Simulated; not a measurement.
# InB5: what a guessed cell relaxes into, part 4 of 4

The task: take a trial cell of InB5 to zero force and stress.

DFT PBE, scalar-relativistic, plane waves, PAW. Earlier steps stand in the parts before.

## 5. Changing settings: xc r2scan, occupations.method methfessel_paxton, occupations.width 0.05, ecutwfc left out

input.yaml

```yaml
crystal:
  lattice:
    - [2.945610558, 0.0, 0.0]
    - [-1.472805279, 2.5509735729, 0.0]
    - [0.0, 0.0, 7.9780834715]
  atoms:
    - { symbol: In, position: [0.0, 0.0, 0.0] }
    - { symbol: B, position: [0.3333333333, 0.6666666667, 0.3387626587] }
    - { symbol: B, position: [0.3333333333, 0.6666666667, 0.6612373413] }
    - { symbol: B, position: [0.6666666667, 0.3333333333, 0.6612373413] }
    - { symbol: B, position: [0.6666666667, 0.3333333333, 0.3387626587] }
    - { symbol: B, position: [0.0, 0.0, 0.5] }
kpoints:
  mp_grid: { grid: [12, 12, 6] }
hamiltonian:
  xc: r2scan
scf:
  occupations: { method: methfessel_paxton, width: 0.05 }
output:
  forces: true
  eigenvalues: true
  stress: true
```

On the command line:

```console
dft run input.yaml --threads 1 --pin off --max-ram 2560MiB --backend cpu --events-out ev --progress --plain --runs-dir out
```

Output, shortened:

```text
Warning: RAYON_NUM_THREADS=1 ignored (pool sized by the plan → 1); use --threads N
[...]
Pseudopotentials: kind: paw
Pseudopotential: In, paw, valence charge 13, recommended cutoff 500 eV (meta_gga), In.paw
Pseudopotential: B, paw, valence charge 3, recommended cutoff 500 eV (meta_gga), B.paw
Functional definition: r2SCAN
[...]
Crystal: 6 atoms, lattice volume = 59.949 Å³
[...]
--- Stress (GPa, compression-positive) ---
       -2.222262      -0.000000       0.000000
        0.000000      -2.222262       0.000000
        0.000000       0.000000       0.608157
  P = ⅓ Tr σ = -1.2788 GPa (-12.788 kbar)
--- Band table (eV; the first three rows and the last of 76) ---
  k-point 0: bands = ["-6.1039", "-5.3268", "-5.0885", "-5.0885", "-4.6146", "-4.6146", "-2.5213", "0.2799", "5.2454", "6.0152", "10.1227", "10.1227", "11.1227", "11.1227", "11.6770", "11.6770", "14.4129", "18.2663", "18.2663", "18.5010"]
[...]
```

It took 9.5 s on 1 thread of Arm Neoverse V2, shared host; peak memory 0.53 GiB.

| run | ending | energy change | pressure (GPa) | gap (eV) | force (eV/Å) | cycles | time |
| --- | --- | --- | --- | --- | --- | --- | --- |
| step 4 | converged | - | 0.0 | 0.00 | 0.00 | - | 32 s |
| variant | converged | not comparable | -1.3 | 0.00 | 0.03 | 8 | 9.5 s |

After a change of functional the difference of the totals has no physical meaning; the pressure goes from 0.0 to -1.3 GPa and the largest force goes from 0.00 to 0.03 eV/Å. The smearing and cutoff changed too.

## 6. Summary of results

What follows sums up all 4 parts. Changes of volume or cell count from the first structure of part 1.

```
                              quantity                                                                       value
symmetry at the end (tolerance 0.05 Å)                                                space group P6/mmm (No. 191)
                     conventional cell  a = 2.946 Å, b = 2.946 Å, c = 7.978 Å, α = 90.00°, β = 90.00°, γ = 120.00°
                                volume                                                                9.99 Å³/atom
              energy over the elements                                                               +0.73 eV/atom
                       gap on the mesh                                                                none (metal)
```

**Reading.** The space group P6/mmm (No. 191) is kept, and the volume per atom grows by 1.1 % from the first guess. The formation energy is positive, so the separate elements lie lower. No finished test with a distortion of lower symmetry is shown, so the end may be a saddle point.
